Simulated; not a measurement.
# Monolayer Ta2CCl2 (M2XT2-fcc type, a generated structure): simulated STM, part 2 of 3

Aim: relax monolayer Ta2CCl2 (M2XT2-fcc type, a generated structure), then simulate its STM images at several biases.

DFT PBE+D3(BJ), scalar-relativistic, plane waves, PAW. The steps go on from the part before.

### 4 Relaxing the atoms

Contents of input.yaml:

```yaml
crystal:
  lattice:
    - [3.2839021552, 0.0, 0.0]
    - [-1.6419510776, 2.84394269, 0.0]
    - [0.0, 0.0, 25.7760224768]
  atoms:
    - { symbol: Ta, position: [0.3333333333, 0.6666666667, 0.5417256251] }
    - { symbol: Ta, position: [0.6666666667, 0.3333333333, 0.4582743737] }
    - { symbol: C, position: [0.0, 0.0, 0.4999999994] }
    - { symbol: Cl, position: [0.6666666667, 0.3333333333, 0.6120425481] }
    - { symbol: Cl, position: [0.3333333333, 0.6666666667, 0.3879574519] }
basis:
  ecutwfc: 420.0
  fft_grid_basis: typed
kpoints:
  mp_grid: { grid: [9, 9, 1] }
hamiltonian:
  xc: pbe
  dispersion: d3bj
  pseudopotentials: { kind: paw }
scf:
  occupations: { method: gaussian, width: 0.05 }
output:
  forces: true
  eigenvalues: true
efield:
  axis: 3
  dipole_correction: true
  ramp_width: 0.04
relax:
  adjacent_minimum: "off"
  f_tol: 0.04
  max_steps: 40
```

Run with:

```
$ dft run input.yaml --threads 1 --pin off --max-ram 2211MiB --backend cpu --events-out ev --progress --plain --runs-dir out
```

What it wrote:

```text
Warning: RAYON_NUM_THREADS=1 ignored (pool sized by the plan → 1); use --threads N
Engine: dft, aarch64-unknown-linux-gnu
Pseudopotentials: kind: paw
Pseudopotential: Ta, paw, valence charge 13, recommended cutoff 420 eV (normal), Ta.paw
Pseudopotential: C, paw, valence charge 4, recommended cutoff 420 eV (normal), C.paw
Pseudopotential: Cl, paw, valence charge 7, recommended cutoff 420 eV (normal), Cl.paw
Functional definition: PBE
  parameter kappa = 0.804
  parameter beta = 0.06672455060314922
  exchange = pbe_x(kappa = kappa, mu = beta*pi^2/3)
  correlation = pbe_c(beta = beta)
Crystal: 5 atoms, lattice volume = 240.728 Å³
Basis set: ecut = 420 eV, 4827 PW (Γ), exchange–correlation on 48×48×360 points (8 copies of the dense FFT grid, shifted against one another)
Bands: 27, of which v1, the nominal top of the filled ones, is band 22 counted from 1 (21 counted from 0)
Symmetry: 6 space group operations
k-points: 12 of 81 (time reversal used)
Non-local potential: Ta, projectors of the file, l = 0: 3, l = 1: 2, l = 2: 2, l = 3: 1
Non-local potential: C, projectors of the file, l = 0: 2, l = 1: 2, l = 2: 1
Non-local potential: Cl, projectors of the file, l = 0: 2, l = 1: 2, l = 2: 2
PAW form: soft (Blöchl's): semilocal exchange-correlation on the pseudo side does not see the compensation charge
PAW one-centre angular grid: Ta, 590 points (default); XC on 64 Gauss nodes
PAW one-centre angular grid: C, 110 points (default); XC on 64 Gauss nodes
PAW one-centre angular grid: Cl, 110 points (default); XC on 64 Gauss nodes
Initial density: superposition of atomic densities (neutral atoms: chi_scale 0, normalization atom), corrected by the library's trained network
Initial wavefunctions: pseudopotential atomic-orbital guess
Functional: x = pbe(κ = 0.804, μ = 0.2195149727645171), c = pbe(β = 0.06672455060314922)
SCF iter   1: F=—  HF=-22280.636431 eV  |F-HF|=—  |Δ(HF+E_count)|=         —  Δρ=5.09e-3  dr2=5.49e-1  ethr=1.77e-3  p=-0.000 e·Å  D=-3.94e-9 V/Å  ΔV_dip=0.00 eV  dr2_dipole=1.20e-8  V_vac-E_F(+/−)=5.22/5.22 eV  ⟨swp⟩=8.6  Hψ=1852  notcnv=0
efield: sawtooth ramp at fractional position 0.9800 (placed from the atoms, in the widest stretch of the axis that holds none; the zero of the levels goes with the place), width 0.0400; the density the first Hamiltonian is built on has a dipole p = -0.000 e·Å; the dipole correction subtracts the counter field D = -3.94e-9 V/Å, which shifts the + side's vacuum level by +0.00 eV against the − side's; the planar-averaged density in the ramp window peaks in size at 7.9e-7 e/Å³
preconditioner: auto → LDOS  [insulator: Δε(μ)=0.236 eV  Ē_g=9.183 eV  σ=0.050 eV  W_gap=0.50  n_scr=16 (ndim 8)  ℏωp=12.7 eV  f_vac=0.650  D(μ)=1.67/eV (n_scr^D=8)  ε∞_Penn≈2.9  β→1.0]
SCF iter   2: F=—  HF=-22280.570527 eV  |F-HF|=—  |Δ(HF+E_count)|=   6.59e-2  Δρ=4.74e-3  dr2=1.38e-1  ethr=1.25e-3  p=0.000 e·Å  D=3.20e-5 V/Å  ΔV_dip=-0.00 eV  dr2_dipole=8.97e-8  V_vac-E_F(+/−)=3.42/3.42 eV  ⟨swp⟩=3.1  Hψ=642  notcnv=0  defer=6
SCF iter   3: F=—  HF=-22280.543531 eV  |F-HF|=—  |Δ(HF+E_count)|=   2.70e-2  Δρ=1.59e-3  dr2=1.24e-2  ethr=3.14e-4  p=-0.000 e·Å  D=-3.80e-6 V/Å  ΔV_dip=0.00 eV  dr2_dipole=8.56e-9  V_vac-E_F(+/−)=3.83/3.83 eV  ⟨swp⟩=2.7  Hψ=521  notcnv=0  defer=6
SCF iter   4: F=—  HF=-22280.540807 eV  |F-HF|=—  |Δ(HF+E_count)|=   2.72e-3  Δρ=2.53e-4  dr2=2.46e-4  ethr=2.83e-5  p=0.000 e·Å  D=1.42e-6 V/Å  ΔV_dip=-0.00 eV  dr2_dipole=3.53e-11  V_vac-E_F(+/−)=3.70/3.70 eV  ⟨swp⟩=2.1  Hψ=528  notcnv=0  defer=6
iter 5 did not close the SCF: its close was put off for the readings that it lacked (scf_convergence_deferred on its scf_iter line)
SCF iter   5: F=-22280.540826 eV  HF=-22280.540819 eV  |F-HF|=6.43e-6  |Δ(HF+E_count)|=   1.27e-5  Δρ=6.52e-5  dr2=1.10e-5  ethr=5.59e-7  p=-0.000 e·Å  D=-6.96e-7 V/Å  ΔV_dip=0.00 eV  dr2_dipole=6.73e-12  V_vac-E_F(+/−)=3.67/3.67 eV  ⟨swp⟩=3.0  Hψ=616  notcnv=0  defer=6
SCF iter   6: F=-22280.540832 eV  HF=-22280.540831 eV  |F-HF|=8.27e-7  |Δ(HF+E_count)|=   1.17e-5  Δρ=1.82e-5  dr2=6.50e-7  ethr=2.50e-8  p=0.000 e·Å  D=5.06e-7 V/Å  ΔV_dip=-0.00 eV  dr2_dipole=4.66e-12  V_vac-E_F(+/−)=3.67/3.67 eV  ⟨swp⟩=8.7  Hψ=1699  notcnv=0
SCF 1 converged in 6 iterations: F = -22280.540832 eV  dr2 = 6.50e-7
relax step   1: F+E_penalty+E_count = -22280.54083179 eV  Δ(F+E_penalty+E_count) = +0.000e0 eV  max|allowed force component| = 1.177e-1 eV/Å  Δτ_max = 0.0000 Å  (6 SCF iters, dr2 threshold 4.00e-5 eV, accepted)
Initial density: handed on by an earlier stage of this run
Initial wavefunctions: those handed on with the density
iter 1 solved again at ethr=1.55e-6 eV; its pass at ethr=3.10e-3 eV (dr2=6.80e-4 eV) is discarded
SCF iter   1: F=—  HF=-22280.540536 eV  |F-HF|=—  |Δ(HF+E_count)|=         —  Δρ=5.39e-4  dr2=6.08e-4  ethr=1.55e-6  p=0.000 e·Å  D=5.06e-7 V/Å  ΔV_dip=-0.00 eV  dr2_dipole=1.39e-14  V_vac-E_F(+/−)=3.67/3.67 eV  ⟨swp⟩=2.5  Hψ=1101  notcnv=0  defer=6
efield: sawtooth ramp at fractional position 0.9800 (handed on by an earlier solve), width 0.0400; the density the first Hamiltonian is built on has a dipole p = 0.000 e·Å; the dipole correction subtracts the counter field D = 5.06e-7 V/Å, which shifts the + side's vacuum level by -0.00 eV against the − side's; the planar-averaged density in the ramp window peaks in size at 3.9e-6 e/Å³
preconditioner: auto → LDOS  [insulator: Δε(μ)=0.258 eV  Ē_g=9.398 eV  σ=0.050 eV  W_gap=0.50  n_scr=16 (ndim 8)  ℏωp=12.7 eV  f_vac=0.652  D(μ)=1.68/eV (n_scr^D=8)  ε∞_Penn≈2.8  β→1.0]
SCF iter   2: F=—  HF=-22280.540530 eV  |F-HF|=—  |Δ(HF+E_count)|=   6.31e-6  Δρ=4.07e-4  dr2=5.80e-4  ethr=1.38e-6  p=-0.000 e·Å  D=-8.44e-7 V/Å  ΔV_dip=0.00 eV  dr2_dipole=4.47e-13  V_vac-E_F(+/−)=3.66/3.66 eV  ⟨swp⟩=2.6  Hψ=592  notcnv=0  defer=6
SCF iter   3: F=—  HF=-22280.540422 eV  |F-HF|=—  |Δ(HF+E_count)|=   1.08e-4  Δρ=9.32e-5  dr2=2.41e-5  ethr=1.32e-6  p=-0.000 e·Å  D=-1.32e-7 V/Å  ΔV_dip=0.00 eV  dr2_dipole=1.28e-13  V_vac-E_F(+/−)=3.66/3.66 eV  ⟨swp⟩=2.0  Hψ=464  notcnv=0  defer=6
SCF iter   4: F=—  HF=-22280.540317 eV  |F-HF|=—  |Δ(HF+E_count)|=   1.05e-4  Δρ=1.63e-5  dr2=7.14e-7  ethr=5.48e-8  p=-0.000 e·Å  D=-1.48e-7 V/Å  ΔV_dip=0.00 eV  dr2_dipole=3.17e-16  V_vac-E_F(+/−)=3.67/3.67 eV  ⟨swp⟩=2.0  Hψ=466  notcnv=0  defer=6
SCF iter   5: F=-22280.540318 eV  HF=-22280.540318 eV  |F-HF|=2.40e-7  |Δ(HF+E_count)|=   6.73e-7  Δρ=5.11e-6  dr2=4.64e-8  ethr=2.27e-10  p=-0.000 e·Å  D=-2.84e-7 V/Å  ΔV_dip=0.00 eV  dr2_dipole=8.22e-15  V_vac-E_F(+/−)=3.66/3.66 eV  ⟨swp⟩=10.9  Hψ=1837  notcnv=0
SCF 2 converged in 5 iterations: F = -22280.540318 eV  dr2 = 4.64e-8
relax step   2: F+E_penalty+E_count = -22280.54031819 eV  Δ(F+E_penalty+E_count) = +5.136e-4 eV  max|allowed force component| = 1.787e-1 eV/Å  Δτ_max = 0.0084 Å  (5 SCF iters, rejected (line search))
SCF iter   1: F=—  HF=-22280.541351 eV  |F-HF|=—  |Δ(HF+E_count)|=         —  Δρ=3.44e-4  dr2=2.62e-4  ethr=5.76e-6  p=-0.000 e·Å  D=-2.84e-7 V/Å  ΔV_dip=0.00 eV  dr2_dipole=5.13e-16  V_vac-E_F(+/−)=3.67/3.67 eV  ⟨swp⟩=2.2  Hψ=711  notcnv=0  defer=6
efield: sawtooth ramp at fractional position 0.9800 (handed on by an earlier solve), width 0.0400; the density the first Hamiltonian is built on has a dipole p = -0.000 e·Å; the dipole correction subtracts the counter field D = -2.84e-7 V/Å, which shifts the + side's vacuum level by +0.00 eV against the − side's; the planar-averaged density in the ramp window peaks in size at 3.4e-6 e/Å³
preconditioner: auto → LDOS  [insulator: Δε(μ)=0.257 eV  Ē_g=9.388 eV  σ=0.050 eV  W_gap=0.50  n_scr=16 (ndim 8)  ℏωp=12.7 eV  f_vac=0.652  D(μ)=1.67/eV (n_scr^D=8)  ε∞_Penn≈2.8  β→1.0]
SCF iter   2: F=—  HF=-22280.541343 eV  |F-HF|=—  |Δ(HF+E_count)|=   7.56e-6  Δρ=2.73e-4  dr2=2.71e-4  ethr=5.97e-7  p=0.000 e·Å  D=3.74e-7 V/Å  ΔV_dip=-0.00 eV  dr2_dipole=1.67e-11  V_vac-E_F(+/−)=3.67/3.67 eV  ⟨swp⟩=3.8  Hψ=794  notcnv=0  defer=6
SCF iter   3: F=—  HF=-22280.541295 eV  |F-HF|=—  |Δ(HF+E_count)|=   4.81e-5  Δρ=5.73e-5  dr2=8.67e-6  ethr=5.97e-7  p=-0.000 e·Å  D=-2.79e-7 V/Å  ΔV_dip=0.00 eV  dr2_dipole=1.78e-12  V_vac-E_F(+/−)=3.67/3.67 eV  ⟨swp⟩=2.0  Hψ=463  notcnv=0  defer=6
SCF iter   4: F=—  HF=-22280.541191 eV  |F-HF|=—  |Δ(HF+E_count)|=   1.04e-4  Δρ=1.06e-5  dr2=3.09e-7  ethr=1.97e-8  p=-0.000 e·Å  D=-8.48e-8 V/Å  ΔV_dip=0.00 eV  dr2_dipole=9.34e-16  V_vac-E_F(+/−)=3.67/3.67 eV  ⟨swp⟩=2.0  Hψ=459  notcnv=0  defer=6
SCF iter   5: F=-22280.541192 eV  HF=-22280.541192 eV  |F-HF|=1.55e-7  |Δ(HF+E_count)|=   2.80e-7  Δρ=3.14e-6  dr2=1.57e-8  ethr=2.27e-10  p=-0.000 e·Å  D=-9.40e-8 V/Å  ΔV_dip=0.00 eV  dr2_dipole=2.05e-14  V_vac-E_F(+/−)=3.67/3.67 eV  ⟨swp⟩=10.6  Hψ=1769  notcnv=0
SCF 3 converged in 5 iterations: F = -22280.541192 eV  dr2 = 1.57e-8
relax step   3: F+E_penalty+E_count = -22280.54119176 eV  Δ(F+E_penalty+E_count) = -3.600e-4 eV  max|allowed force component| = 9.614e-4 eV/Å  Δτ_max = 0.0032 Å  (5 SCF iters, accepted)
SCF converged after 5 iterations
Free energy (F): -22280.541192 eV
Harris-Foulkes:  -22280.541192 eV  (|F-HF|=1.55e-7)
Internal energy: -22280.539101 eV  (E = F + TS)
E sigma→0 (E₀):  -22280.540146 eV
Entropy (-TS):   -0.002091 eV (-0.418 meV/atom)
Fermi energy:    2.194442 eV
Dipole field:    D = 0.000000 V/Å  (p = 0.000000 e·Å, saw-weighted, corrected)
Work function:   Φ+ = 3.6692 eV   Φ− = 3.6692 eV
Levels:          The Fermi level and band energies are counted from a zero that moves with the ramp; work functions are not
--- Per-component energies (eV) ---
  E_band       = -816.333993
  E_kinetic    = 1149.817321
  E_local      = -46698.498038  (includes V_loc(G=0)·N_el)
  E_nonlocal   = 113.698208
  E_hartree    = 22780.733991
  E_xc         = -701.821144
  E_vxc        = -715.314173  (∫ρ·V_xc dr)
  E_paw        = -18211.737938  (= ΣΔE_a)
  E_vpaw       = -227.506798  (= ΣTr[D̂ρ^β])
  E_aug_tail   = 0.000466  (compensation charges beyond the density's cutoff)
  E_efield     = 0.000000  (sawtooth field / dipole correction)
  E_vefield    = 0.000000  (∫n·V_field dr)
  E_ewald      = 19288.824657
  E_disp       = -1.556624  (pairwise vdW)
  E_smearing   = -0.002091  (= −TS)
  E_closure    = -0.000000  (closes the sum)
  Σ components = -22280.541192   (vs F -22280.541192, Δ=0.00e0)
--- Forces (eV/Å), atoms counted from 1 ---
  atom   1  Ta     0.00000000     0.00000000     0.00053528
  atom   2  Ta     0.00000000     0.00000000    -0.00053187
  atom   3  C      0.00000000    -0.00000000     0.00000136
  atom   4  Cl     0.00000000     0.00000000    -0.00096145
  atom   5  Cl    -0.00000000     0.00000000     0.00095625
  max |Σ_I F_I| component: 4.32e-7 eV/Å
--- Band table (eV; the first three rows and the last of 12) ---
  k-point 0: bands = ["-66.8008", "-66.7229", "-33.7692", "-33.2523", "-33.2523", "-33.1058", "-33.1043", "-33.1043", "-16.0757", "-15.9712", "-11.1217", "-6.3390", "-4.2182", "-3.8822", "-3.8822", "-2.9136", "-2.2415", "-2.2415", "-1.4517", "-1.4517", "0.4370", "0.4370", "1.8040", "3.3833", "3.3833", "3.4521", "4.0958"]
  k-point 1: bands = ["-66.7967", "-66.7229", "-33.7571", "-33.3263", "-33.2725", "-33.1373", "-33.1045", "-33.0849", "-15.9737", "-15.8890", "-10.9978", "-6.0827", "-4.7697", "-3.7675", "-3.3696", "-3.0940", "-2.5863", "-2.3344", "-2.2068", "-1.6983", "0.1708", "0.7544", "1.8459", "2.9769", "3.4227", "3.9527", "4.3549"]
  k-point 2: bands = ["-66.7856", "-66.7235", "-33.7327", "-33.4723", "-33.3192", "-33.2078", "-33.1091", "-33.0767", "-15.7132", "-15.6723", "-10.6899", "-5.5860", "-5.0167", "-4.0147", "-3.6832", "-3.5479", "-2.9732", "-2.7142", "-2.5947", "-2.0382", "-0.5756", "1.4941", "1.9381", "2.9173", "3.6349", "4.0783", "4.8904"]
  k-point 11: bands = ["-66.7420", "-66.7420", "-33.6454", "-33.6454", "-33.6211", "-33.2707", "-33.1454", "-33.1454", "-15.0726", "-15.0726", "-9.9227", "-5.0632", "-5.0632", "-4.9221", "-4.8644", "-4.0845", "-4.0845", "-3.3792", "-3.3792", "-2.3488", "1.2080", "1.5423", "1.5423", "3.9884", "4.4133", "4.4133", "6.4728"]
--- Relaxed structure (3 steps of the walk, 2 accepted, 0 SCFs on fresh bases) ---
  F+E_penalty+E_count = -22280.54119176 eV   max|allowed force component| = 9.614e-4 eV/Å
  atoms:
    - { symbol: Ta, position: [0.3333333333333333, 0.6666666666666666, 0.5416003880627759] }
    - { symbol: Ta, position: [0.6666666666666666, 0.3333333333333333, 0.4583996028890149] }
    - { symbol: C, position: [0.0, 0.0, 0.4999999937573137] }
    - { symbol: Cl, position: [0.6666666666666666, 0.3333333333333333, 0.6119771193947373] }
    - { symbol: Cl, position: [0.3333333333333333, 0.6666666666666666, 0.3880228940961582] }
```

Run time: 38 s. Hardware: 1 thread of Arm Neoverse N1, shared host; peak memory 0.42 GiB.

The steps of the relaxation:

| step | E - E(step 1) (eV/cell) | largest force component (eV/Å) |
| --- | --- | --- |
| 1 | 0.0000 | 0.1177 |
| 2 | 0.0005 | 0.1787 |
| 3 | -0.0004 | 0.0010 |

Step 1 is the start. Step 2 was tried and not accepted.

Read from this run: work function 3.67 eV.

(Continued in part 3 of 3.)
